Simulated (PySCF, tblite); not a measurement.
# C4H12B2N2Si: geometry, infrared bands and NMR shifts

Wanted: the infrared bands and NMR shifts of C4H12B2N2Si (`BN1[SiH2]CNB1CC=C`), by calculation.

Programs: tblite 0.8.0 and PySCF 2.14.0, with density-fitted response routines of our own. Each step states its level of theory. These are calculated values for one molecule in the gas phase, unless marked as measured. Atoms are numbered from 0 throughout.

### 1 The molecule as given

21 atoms, charge 0, multiplicity 1; geometry from: force field or distance geometry start.

Bonds of the start (Å): B0–N1 1.51, N1–Si2 1.76, Si2–C3 1.87, C3–N4 1.41, N4–B5 1.51, B5–C6 1.61, C6–C7 1.49, C7–C8 1.35, B5–N1 1.55, B0–H9 1.19, B0–H10 1.21, Si2–H11 1.47, Si2–H12 1.46, C3–H13 1.09, C3–H14 1.12, N4–H15 1.04, C6–H16 1.13, C6–H17 1.10, C7–H18 1.10, C8–H19 1.08, C8–H20 1.09.

### 2 Relaxing the molecule with GFN2-xTB

The job: settings as JSON, then the geometry in Å.

```
{"job": {"kind": "relax", "xc": "GFN2-xTB", "basis": "xTB"}, "charge": 0, "multiplicity": 1}
B     -1.151900     2.033800    -0.335400
N     -1.089600     0.575100    -0.730700
Si    -2.562600    -0.340100    -0.422100
C     -1.903400    -1.397800     0.965500
N     -0.530200    -1.482300     0.648900
B     -0.014900    -0.188700     0.077000
C      1.496900    -0.103300    -0.469400
C      2.363200     0.763300     0.375400
C      3.455800     0.243600     0.970600
H     -0.094300     2.558000    -0.177200
H     -1.929100     2.721000    -0.956500
H     -2.807600    -1.159900    -1.621600
H     -3.720800     0.459600    -0.026500
H     -2.176000    -1.039000     1.952700
H     -2.366300    -2.415100     0.853400
H     -0.306600    -2.237200    -0.037000
H      1.954600    -1.130500    -0.518300
H      1.542700     0.280600    -1.501500
H      2.104300     1.822400     0.511300
H      3.628500    -0.808800     0.788200
H      4.098500     0.862200     1.593600
```

Command:

```bash
$ OMP_NUM_THREADS=1 python probes_run.py task.json out
```

This one command runs all jobs of the session in turn.

What it wrote:

```text
step      E/eV     max force
  0    -672.34460    4.118
  1    -673.05093    2.883
  2    -673.53761    1.832
  3    -673.77033    1.181
  4    -673.86056    0.877
  5    -673.92940    0.826
  6    -674.00127    0.926
  7    -674.07485    0.834
  8    -674.14154    0.599
  9    -674.20588    0.755
 10    -674.26765    0.699
 11    -674.31365    0.592
 12    -674.34371    0.565
 13    -674.35041    1.227
 14    -674.37709    0.291
 15    -674.39058    0.278
 16    -674.41013    0.308
 17    -674.42623    0.311
 18    -674.44337    0.278
 19    -674.46228    0.331
 20    -674.47771    0.309
 21    -674.49323    0.369
 22    -674.50761    0.324
 23    -674.52077    0.245
 24    -674.53289    0.269
 25    -674.54509    0.250
 26    -674.55633    0.236
 27    -674.56700    0.236
 28    -674.57702    0.237
 29    -674.58457    0.170
 30    -674.58916    0.148
 31    -674.59272    0.123
 32    -674.59590    0.142
 33    -674.59897    0.098
 34    -674.60128    0.100
 35    -674.60346    0.104
 36    -674.60627    0.147
 37    -674.61018    0.157
 38    -674.61452    0.140
 39    -674.61830    0.124
 40    -674.62131    0.153
 41    -674.62398    0.157
 42    -674.62673    0.134
 43    -674.62981    0.141
 44    -674.63318    0.150
 45    -674.63737    0.149
 46    -674.64262    0.175
 47    -674.64840    0.198
 48    -674.65331    0.184
 49    -674.65703    0.130
 50    -674.65988    0.129
 51    -674.66279    0.115
 52    -674.66582    0.167
 53    -674.66896    0.141
 54    -674.67204    0.117
 55    -674.67497    0.111
 56    -674.67766    0.112
 57    -674.68060    0.161
 58    -674.68376    0.133
 59    -674.68744    0.176
 60    -674.69094    0.144
 61    -674.69445    0.164
 62    -674.69822    0.183
 63    -674.70194    0.175
 64    -674.70447    0.167
 65    -674.70607    0.096
 66    -674.70737    0.089
 67    -674.70892    0.089
 68    -674.71046    0.110
 69    -674.71163    0.101
 70    -674.71256    0.079
 71    -674.71361    0.080
 72    -674.71514    0.098
 73    -674.71640    0.109
 74    -674.71747    0.069
 75    -674.71833    0.068
 76    -674.71923    0.072
 77    -674.72013    0.100
 78    -674.72091    0.097
 79    -674.72150    0.051
 80    -674.72204    0.083
 81    -674.72265    0.095
 82    -674.72338    0.098
 83    -674.72407    0.055
 84    -674.72450    0.049
 85    -674.72490    0.044
 86    -674.72533    0.058
 87    -674.72568    0.047
 88    -674.72591    0.028
 89    -674.72608    0.027
 90    -674.72623    0.038
 91    -674.72642    0.040
 92    -674.72667    0.033
 93    -674.72704    0.039
 94    -674.72751    0.046
 95    -674.72802    0.060
 96    -674.72847    0.045
 97    -674.72885    0.037
 98    -674.72922    0.036
 99    -674.72962    0.055
100    -674.72998    0.052
101    -674.73024    0.039
102    -674.73045    0.033
103    -674.73065    0.031
104    -674.73083    0.033
105    -674.73095    0.022
106    -674.73104    0.022
107    -674.73113    0.029
108    -674.73125    0.033
109    -674.73138    0.026
110    -674.73148    0.025
111    -674.73155    0.023
112    -674.73160    0.019
113    -674.73167    0.019
114    -674.73175    0.017
115    -674.73183    0.016
116    -674.73190    0.016
117    -674.73197    0.018
118    -674.73205    0.017
119    -674.73216    0.021
120    -674.73227    0.018
121    -674.73235    0.020
122    -674.73241    0.022
123    -674.73248    0.020
124    -674.73257    0.021
125    -674.73269    0.026
126    -674.73283    0.029
127    -674.73296    0.025
128    -674.73309    0.024
129    -674.73320    0.031
130    -674.73328    0.022
131    -674.73335    0.017
132    -674.73340    0.018
133    -674.73346    0.023
134    -674.73353    0.029
135    -674.73361    0.024
136    -674.73369    0.019
137    -674.73376    0.017
138    -674.73383    0.023
139    -674.73391    0.025
140    -674.73399    0.021
141    -674.73409    0.023
142    -674.73420    0.028
143    -674.73431    0.033
144    -674.73440    0.029
145    -674.73448    0.019
146    -674.73454    0.016
147    -674.73460    0.014
148    -674.73463    0.013
149    -674.73466    0.012
150    -674.73468    0.010
151    -674.73470    0.010
```

The steps of the relaxation: (not every step is listed)

```
step  energy from step 0 (eV)  largest force (eV/Å)
   0                   0.0000                4.1183
   1                  -0.7063                2.8833
   2                  -1.1930                1.8319
   3                  -1.4257                1.1806
   4                  -1.5160                0.8771
   5                  -1.5848                0.8260
   6                  -1.6567                0.9261
   7                  -1.7302                0.8336
   8                  -1.7969                0.5993
  21                  -2.1486                0.3690
  34                  -2.2567                0.0998
  47                  -2.3038                0.1979
  60                  -2.3463                0.1438
  73                  -2.3718                0.1095
  86                  -2.3807                0.0585
  99                  -2.3850                0.0551
 112                  -2.3870                0.0187
 125                  -2.3881                0.0262
 138                  -2.3892                0.0233
 146                  -2.3899                0.0161
 147                  -2.3900                0.0137
 148                  -2.3900                0.0128
 149                  -2.3901                0.0123
 150                  -2.3901                0.0103
 151                  -2.3901                0.0097
```

Close pairs (by a distance rule), those that changed most:

```
  bond  before (Å)  after (Å)  change (Å)
 N4–B5       1.505      1.386      -0.119
 B0–N1       1.513      1.405      -0.108
 N1–B5       1.546      1.466      -0.080
Si2–C3       1.865      1.912      +0.047
 C3–N4       1.412      1.452      +0.040
N4–H15       1.044      1.008      -0.036
B0–H10       1.209      1.175      -0.034
C6–H16       1.126      1.092      -0.034
```

The final coordinates are the input of the step that follows.

### 3 Vibrational analysis with GFN2-xTB

The job: settings as JSON, then the geometry in Å.

```
{"job": {"kind": "ir", "xc": "GFN2-xTB", "basis": "xTB"}, "charge": 0, "multiplicity": 1}
B     -1.000118     1.901080    -1.135923
N     -1.094319     0.635726    -0.533351
Si    -2.600024    -0.039911     0.061653
C     -1.772965    -1.639055     0.706260
N     -0.376612    -1.457687     0.352167
B      0.014606    -0.291920    -0.288109
C      1.547491    -0.022191    -0.647083
C      2.195129     0.701635     0.489503
C      3.070253     0.173186     1.326541
H      0.024437     2.311609    -1.527501
H     -1.976434     2.545706    -1.243615
H     -3.545988    -0.294615    -1.029483
H     -3.179908     0.770081     1.136413
H     -1.875636    -1.768993     1.788136
H     -2.167929    -2.547270     0.240506
H      0.244944    -2.202760     0.624611
H      2.074406    -0.961861    -0.824447
H      1.634786     0.588443    -1.545876
H      1.874233     1.727520     0.619678
H      3.408628    -0.846007     1.226809
H      3.492101     0.734227     2.143680
```

What it wrote:

```text
mode    cm-1     km/mol
  1      28.8      0.36
  2      51.4      0.53
  3      76.4      0.11
  4     131.9      0.11
  5     194.7      0.16
  6     246.3      0.25
  7     270.9      0.89
  8     312.0      0.60
  9     318.6      0.04
 10     378.1     10.21
 11     425.3      0.79
 12     485.1     22.16
 13     519.3     10.76
 14     540.3      6.64
 15     552.2     69.73
 16     595.9     83.64
 17     618.4     28.37
 18     664.9     82.05
 19     688.1     47.24
 20     756.7    150.28
 21     771.5    243.47
 22     783.1     38.50
 23     792.8     11.33
 24     838.0      6.95
 25     858.2    159.52
 26     880.3     19.54
 27     942.2      9.05
 28     986.1     14.68
 29    1023.5     10.62
 30    1039.6     38.36
 31    1083.2      8.02
 32    1124.7    181.63
 33    1159.8     23.03
 34    1179.5     48.08
 35    1183.9      0.81
 36    1225.1     81.54
 37    1226.4     99.68
 38    1271.6     24.61
 39    1294.5      8.87
 40    1348.2    420.58
 41    1418.3     12.61
 42    1448.1    188.78
 43    1479.1      6.01
 44    1496.8     40.48
 45    1710.6     36.81
 46    2233.5    455.92
 47    2247.5    192.49
 48    2588.5    207.96
 49    2625.3    184.56
 50    2901.9     69.59
 51    2935.8     57.38
 52    2976.8     44.75
 53    2992.6     31.56
 54    3049.7     40.81
 55    3089.3     33.42
 56    3113.6     68.65
 57    3458.0      4.77
```

Which atoms move in the most intense modes:

```
cm⁻¹  km/mol                      atoms
 772   243.5         H11 43 %, H12 41 %
1125   181.6  B5 30 %, N1 21 %, H9 13 %
1348   420.6           N1 42 %, B0 40 %
1448   188.8           N4 33 %, B5 30 %
2234   455.9         H11 75 %, H12 21 %
2248   192.5         H12 76 %, H11 22 %
2588   208.0                   H10 89 %
2625   184.6                    H9 87 %
```

### 4 Chemical shifts: PBE0/pcSseg-1

Same as in step 3 but for these lines:

```diff
@@ -1,2 +1,2 @@
-{"job": {"kind": "ir", "xc": "GFN2-xTB", "basis": "xTB"}, "charge": 0, "multiplicity": 1}
+{"job": {"kind": "nmr", "xc": "PBE0", "basis": "pcSseg-1"}, "charge": 0, "multiplicity": 1}
 B     -1.000118     1.901080    -1.135923
```

Level: GIAO PBE0/pcSseg-1 NMR shielding, non-relativistic, gas phase.

What it wrote:

```text
coarse grid: 17704 points
cycle   1  E = -607.7605206559  dE =  1.050e+00  |g| = 5.490e-01  |ddm| = 4.063e+00
cycle   2  E = -607.7287677329  dE =  3.175e-02  |g| = 6.767e-01  |ddm| = 1.032e+00
cycle   3  E = -607.8347216322  dE = -1.060e-01  |g| = 1.116e-01  |ddm| = 6.254e-01
cycle   4  E = -607.8373353548  dE = -2.614e-03  |g| = 3.237e-02  |ddm| = 9.753e-02
cycle   5  E = -607.8375649048  dE = -2.295e-04  |g| = 9.209e-03  |ddm| = 2.948e-02
cycle   6  E = -607.8375827802  dE = -1.788e-05  |g| = 4.117e-03  |ddm| = 1.096e-02
cycle   7  E = -607.8375866771  dE = -3.897e-06  |g| = 6.268e-04  |ddm| = 3.401e-03
final grid: 165624 points
cycle   8  E = -607.8839520246  dE = -5.269e-05  |g| = 9.140e-03  |ddm| = 3.785e-02
cycle   9  E = -607.8839413858  dE =  1.064e-05  |g| = 1.144e-02  |ddm| = 1.720e-02
cycle  10  E = -607.8839725339  dE = -3.115e-05  |g| = 1.588e-03  |ddm| = 9.840e-03
cycle  11  E = -607.8839731193  dE = -5.853e-07  |g| = 2.757e-04  |ddm| = 1.243e-03
cycle  12  E = -607.8839731345  dE = -1.523e-08  |g| = 1.136e-04  |ddm| = 3.044e-04
cycle  13  E = -607.8839731375  dE = -3.003e-09  |g| = 3.882e-05  |ddm| = 1.223e-04
cycle  14  E = -607.8839731378  dE = -3.406e-10  |g| = 8.345e-06  |ddm| = 3.528e-05
converged SCF energy = -607.8839731378

GIAO shielding tensors (ppm)
atom      isotropic    diamagn.    paramagn.     s11        s22        s33       span
  0 B       52.459     196.178    -143.719     17.900     19.079    120.398    102.499
  1 N      111.814     328.027    -216.213    -22.633    100.349    257.728    280.361
  2 Si     364.761     880.382    -515.621    322.042    354.231    418.011     95.969
  3 C      156.238     248.834     -92.597    135.794    137.611    195.307     59.513
  4 N      163.389     325.085    -161.696     89.784    183.983    216.400    126.616
  5 B       66.592     195.537    -128.946     35.636     70.618     93.521     57.885
  6 C      159.614     252.023     -92.409    138.717    158.054    182.071     43.354
  7 C       40.177     257.680    -217.503    -83.942     43.034    161.440    245.382
  8 C       69.546     253.982    -184.437    -39.973     93.502    155.108    195.081
  9 H       25.817      32.377      -6.560     23.042     25.613     28.796      5.754
 10 H       26.072      30.342      -4.270     24.014     25.606     28.596      4.582
 11 H       26.499      28.751      -2.252     23.306     24.288     31.904      8.598
 12 H       26.508      29.161      -2.653     23.431     24.298     31.796      8.365
 13 H       28.824      29.498      -0.673     24.022     26.884     35.566     11.544
 14 H       28.802      28.449       0.353     23.961     26.757     35.688     11.727
 15 H       28.047      35.314      -7.267     20.186     29.396     34.561     14.375
 16 H       30.040      33.928      -3.888     27.279     29.119     33.722      6.443
 17 H       29.332      32.363      -3.031     26.143     27.736     34.117      7.974
 18 H       25.487      32.979      -7.493     22.569     24.532     29.360      6.790
 19 H       26.502      32.142      -5.640     23.008     25.962     30.537      7.528
 20 H       26.675      29.380      -2.705     23.666     25.495     30.864      7.198
```

It took 78 s on 1 thread of Arm Neoverse N1, shared host; peak memory 0.9 GiB.

Shifts follow as δ = σ(reference) − σ, with reference shieldings (ppm) from runs at the same level and on the same kind of geometry: 1H TMS 31.72, 13C TMS 186.9, 29Si TMS 349.2, 15N NH3 267.7, 11B BF3·OEt2 100.1. The references are single molecules in the gas phase, so shifts against H2O, NH3 or PH3 are not on the usual liquid scales. Atoms listed in one row are averaged.

```
   atoms                                                  environment  σ (ppm)  δ (ppm)  δ scaled to CDCl3
      C7                                                    alkene CH     40.2    146.7              141.3
      C8                                         terminal =CH2 carbon     69.5    117.4              112.6
      C3                                   sp3 CH2 bonded to N and Si    156.2     30.7               28.0
      C6                                  allylic sp3 CH2 bonded to B    159.6     27.3               24.7
     H18                                     hydrogen on an alkene CH    25.49     6.23               5.98
 H9, H10                              hydrogen on a boron bonded to N    25.94     5.77                  –
     H19                           hydrogen on a terminal =CH2 carbon    26.50     5.21               5.02
H11, H12   hydrogen on a silicon bonded to C, N, in a 5-membered ring    26.50     5.21                  –
     H20                           hydrogen on a terminal =CH2 carbon    26.68     5.04               4.86
     H15  hydrogen on a nitrogen bonded to C, B, in a 5-membered ring    28.05     3.67                  –
H13, H14                    hydrogen on an sp3 CH2 bonded to N and Si    28.81     2.90               2.84
H16, H17                   hydrogen on an allylic sp3 CH2 bonded to B    29.69     2.03               2.02
      B0                                       boron bonded to N, 2 H     52.5     47.6                  –
      B5                 boron bonded to C, 2 N, in a 5-membered ring     66.6     33.5                  –
      N1             nitrogen bonded to 2 B, Si, in a 5-membered ring    111.8    155.9                  –
      N4             nitrogen bonded to C, B, H, in a 5-membered ring    163.4    104.3                  –
     Si2            silicon bonded to C, N, 2 H, in a 5-membered ring    364.8    -15.6                  –
```

The scaled column applies a straight-line fit of computed shieldings to shifts measured in CDCl3 (root-mean-square error 0.16 ppm for H, 1.9 ppm for C).

The run also stored atomic charges by several schemes (e):

```
atoms  Mulliken    IAO  Hirshfeld  ESP fit
   B0      0.16   0.01       0.12     0.07
   N1     -0.78  -0.55      -0.25    -0.08
  Si2      0.74   0.91       0.41     0.46
   C3     -0.32  -0.44      -0.11    -0.12
   N4     -0.51  -0.38      -0.18    -0.48
   B5      0.69   0.31       0.19     0.20
   C6     -0.37  -0.41      -0.14    -0.41
   C7     -0.27  -0.11      -0.03     0.05
   C8     -0.17  -0.34      -0.12    -0.57
```

Mayer bond orders: B0–N1 1.27, N1–Si2 0.89, Si2–C3 0.92, C3–N4 0.96, N4–B5 1.27, B5–C6 0.93, C6–C7 1.04, C7–C8 1.99, B5–N1 0.93.

Ring of atoms N1, Si2, C3, N4, B5: NICS(0) -3.0, NICS(1) -2.1, NICS(1)zz -1.0 ppm.

### 5 Results

| quantity | value |
| --- | --- |
| strongest single infrared mode (GFN2-xTB) | 2234 cm⁻¹, 456 km/mol |
| zero-point energy (GFN2-xTB) | 101.0 kcal/mol |
| 13C shifts against TMS (PBE0/pcSseg-1) | 146.7, 117.4, 30.7, 27.3 ppm |
| 1H shifts against TMS (PBE0/pcSseg-1) | 6.23, 5.77, 5.21, 5.21, 5.04, 3.67, 2.90, 2.03 ppm |
| 11B shifts against BF3·OEt2 (PBE0/pcSseg-1) | 47.6, 33.5 ppm |
| 15N shifts against NH3 (PBE0/pcSseg-1) | 155.9, 104.3 ppm |
| 29Si shifts against TMS (PBE0/pcSseg-1) | -15.6 ppm |

The optimisation took 151 steps and gained 2.390 eV; among the bonded pairs, N4–B5 changed most, from 1.505 to 1.386 Å. All 57 modes are real, so the xTB geometry is a minimum. The strongest single mode, at 2234 cm⁻¹, moves mainly H11. Unscaled tight-binding wavenumbers are off by several per cent, some by more. Its intensities can rank the bands wrongly. The most deshielded carbon is C7 (alkene CH), at 146.7 ppm: as expected for a trigonal carbon in a double bond. The most deshielded hydrogen is H18 (hydrogen on an alkene CH), at 6.23 ppm: olefinic region. At PBE0/pcSseg-1: Shielding is most anisotropic at N1 (span 280 ppm, paramagnetic term -216 ppm).
